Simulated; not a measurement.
**BAs (zincblende type): how the settings move a single-point run**

How sensitive is a single-point run of BAs (zincblende type) to its settings? A reference run comes first, then one run with altered input.

Program: an electronic-structure code. Level of theory: reference: DFT, r2SCAN, all-electron PAW with datasets made for the crystal, scalar-relativistic. These are calculated values, not measurements.

## (1) Starting point

It takes space group F-43m (No. 216, cubic). The conventional cell has a = 4.686 Å, b = 4.686 Å, c = 4.686 Å, α = 90.00°, β = 90.00°, γ = 90.00°. B (site symmetry -43m) has 4 As at 2.03 Å in its first shell of neighbours. As (site symmetry -43m) is surrounded by 4 B at 2.03 Å.

Coordinates:

```
B As
1.0
     0.00000    2.34303    2.34303
     2.34303    0.00000    2.34303
     2.34303    2.34303    0.00000
B As
1 1
Direct
  0.00000 0.00000 0.00000
  0.25000 0.25000 0.25000
```

## (2) The reference run

Input file input.yaml:

```yaml
crystal:
  lattice:
    - [0.0, 2.3430300498, 2.3430300498]
    - [2.3430300498, 0.0, 2.3430300498]
    - [2.3430300498, 2.3430300498, 0.0]
  atoms:
    - { symbol: B, position: [0.0, 0.0, 0.0] }
    - { symbol: As, position: [0.25, 0.25, 0.25] }
kpoints:
  mp_grid: { grid: [15, 15, 15] }
scf:
  occupations: { method: fermi_dirac, width: 0.05 }
hamiltonian:
  xc: r2scan
  pseudopotentials: { kind: all_electron, datasets: crystal }
output:
  forces: true
  stress: true
  eigenvalues: true
```

Run with:

```
> dft run input.yaml --threads 1 --pin off --max-ram 2048MiB --backend cpu --events-out ev --progress --plain --runs-dir out
```

Excerpt of the output:

```text
[...]
Basis set: ecut = 340 eV, 339 PW (Γ), exchange–correlation on 81×81×81 points (27 copies of the dense FFT grid, shifted against one another)
[...]
k-points: 120 of 3375 (time reversal used)
[...]
SCF iter   1: F=—  HF=-62211.904863 eV  |F-HF|=—  |Δ(HF+E_count)|=         —  Δρ=7.72e-2  dr2=1.85e0  dr2_τ=1.24e-1  ethr=9.72e-3  ⟨swp⟩=2.1  Hψ=8114  notcnv=0
preconditioner: auto → none  [insulator: Δε(μ)=1.749 eV  Ē_g=13.712 eV  σ=0.050 eV  W_gap=1.00  n_scr=8 (ndim 8)  ℏωp=20.7 eV  f_vac=0.000  D(μ)=0.00/eV (n_scr^D=0)  ε∞_Penn≈3.3]
[...]
SCF iter   2: F=—  HF=-62211.550463 eV  |F-HF|=—  |Δ(HF+E_count)|=   3.54e-1  Δρ=2.63e-2  dr2=1.22e-1  dr2_τ=8.88e-3  ethr=6.74e-4  ⟨swp⟩=2.3  Hψ=7017  notcnv=0
[...]
SCF iter   7: F=—  HF=-62211.546419 eV  |F-HF|=—  |Δ(HF+E_count)|=   1.27e-5  Δρ=3.34e-5  dr2=3.80e-7  dr2_τ=2.11e-8  ethr=1.08e-8  ⟨swp⟩=3.0  Hψ=3733  notcnv=0  defer=1
SCF iter   8: F=-62211.546419 eV  HF=-62211.546419 eV  |F-HF|=1.89e-10  |Δ(HF+E_count)|=   8.30e-8  Δρ=1.86e-6  dr2=3.55e-10  dr2_τ=9.68e-12  ethr=2.11e-9  ⟨swp⟩=3.0  Hψ=2997  notcnv=0  defer=1
[...]
SCF converged after 8 iterations
Free energy (F): -62211.546419 eV
[...]
E sigma→0 (E₀):  -62211.546419 eV
[...]
Fermi energy:    13.257793 eV
[...]
  P = ⅓ Tr σ = 9.9325 GPa (99.325 kbar)
[...]
```

Run time: 31 s. Hardware: 1 thread of Arm Neoverse V1, shared host; peak memory 0.6 GiB.

## (3) Variant: dispersion d3bjatm

input.yaml: that of step 2 with these lines changed.

```diff
@@ -15,2 +15,3 @@
   pseudopotentials: { kind: all_electron, datasets: crystal }
+  dispersion: d3bjatm
 output:
```

Run with:

```
> dft run input.yaml --threads 1 --pin off --max-ram 2048MiB --backend cpu --events-out ev --progress --plain --runs-dir out
```

What it wrote, cut to the lines that bear on the results:

```text
[...]
Pseudopotentials: kind: all_electron
Pseudopotential: B, paw, valence charge 3, recommended cutoff 340 eV (normal), Koelling and Harmon's equation, gaussian nucleus
Pseudopotential: As, paw, valence charge 15, recommended cutoff 340 eV (normal), Koelling and Harmon's equation, gaussian nucleus
Functional definition: r2SCAN
[...]
Crystal: 2 atoms, lattice volume = 25.725 Å³
Basis set: ecut = 340 eV, 339 PW (Γ), exchange–correlation on 81×81×81 points (27 copies of the dense FFT grid, shifted against one another)
Bands: 13, of which v1, the nominal top of the filled ones, is band 9 counted from 1 (8 counted from 0)
Symmetry: 24 space group operations
Space group: F-43m (ITA 216), of the structure as read, at distance tolerance 3.0e-5 Å
k-points: 120 of 3375 (time reversal used)
[...]
SCF iter   1: F=—  HF=-62212.184657 eV  |F-HF|=—  |Δ(HF+E_count)|=         —  Δρ=7.72e-2  dr2=1.85e0  dr2_τ=1.24e-1  ethr=9.72e-3  ⟨swp⟩=2.1  Hψ=8114  notcnv=0
[...]
SCF iter   8: F=-62211.826213 eV  HF=-62211.826213 eV  |F-HF|=1.96e-10  |Δ(HF+E_count)|=   8.30e-8  Δρ=1.86e-6  dr2=3.55e-10  dr2_τ=9.68e-12  ethr=2.11e-9  ⟨swp⟩=3.0  Hψ=2997  notcnv=0  defer=1
[...]
SCF converged after 8 iterations
Free energy (F): -62211.826213 eV
[...]
E sigma→0 (E₀):  -62211.826213 eV
Entropy (-TS):   -0.000000 eV (-0.000 meV/atom)
Past the cutoff: the bands carry plane waves up to 2.50 times it, of which those up to 1.5 times it add -0.000484 eV an atom, each by itself; the spheres take 0.000273 eV an atom off the energy for waves past 2.50 times it
Past the cutoffs: a stress includes 0.0010 GPa for waves and charges beyond them, in addition to the slope of what the spheres take
In the spheres:  the bands' charges fall short by 1.2e-6 e at most (sound up to 1e-3)
Fermi energy:    13.257793 eV
[...]
  The terms above E_closure are by the made datasets' own strengths, without shells solved beside the bands.
--- Forces (eV/Å), atoms counted from 1 ---
  atom   1  B      0.00000000    -0.00000000    -0.00000000
  atom   2  As    -0.00000000     0.00000000     0.00000000
[...]
--- Stress (GPa, compression-positive) ---
        8.457367       0.000000       0.000000
       -0.000000       8.457367       0.000000
        0.000000       0.000000       8.457367
  P = ⅓ Tr σ = 8.4574 GPa (84.574 kbar)
--- Band table (eV; the first three rows and the last of 120) ---
  k-point 0: bands = ["-24.1634", "-24.1634", "-24.1634", "-24.1295", "-24.1295", "-4.1025", "12.6174", "12.6174", "12.6174", "16.1281", "16.1281"]
[...]
```

Wall time 31 s (1 thread of Arm Neoverse V1, shared host); peak memory 0.6 GiB.

The energy moves by -139.9 meV/atom, nearly all of it the dispersion term itself (-139.9 meV/atom); that offset belongs to the model and is no gain or loss of stability; the pressure goes from 9.9 to 8.5 GPa.

## (4) All runs together

```
                  run     ending                                     energy change  pressure (GPa)  gap (eV)  force (eV/Å)  cycles  time
            reference  converged                                                 0             9.9      1.31          0.00       8  31 s
1: dispersion d3bjatm  converged  -139.9 meV/atom (offset of the dispersion model)             8.5      1.31          0.00       8  31 s
```

Residual by cycle in the longest SCF loop of each run; runs are numbered as in the table. The quantity is the density residual dr2, in eV.

```
cycle  reference    run 1
    1       1.85     1.85
    2      0.122    0.122
    3     0.0124   0.0124
    4     3.4e-4   3.4e-4
    5     2.7e-5   2.7e-5
    6     1.9e-6   1.9e-6
    7     3.8e-7   3.8e-7
    8    3.6e-10  3.6e-10
```

The energy moves by -139.9 meV/atom, nearly all of it the dispersion term itself (-139.9 meV/atom); that offset belongs to the model and is no gain or loss of stability; the pressure goes from 9.9 to 8.5 GPa.
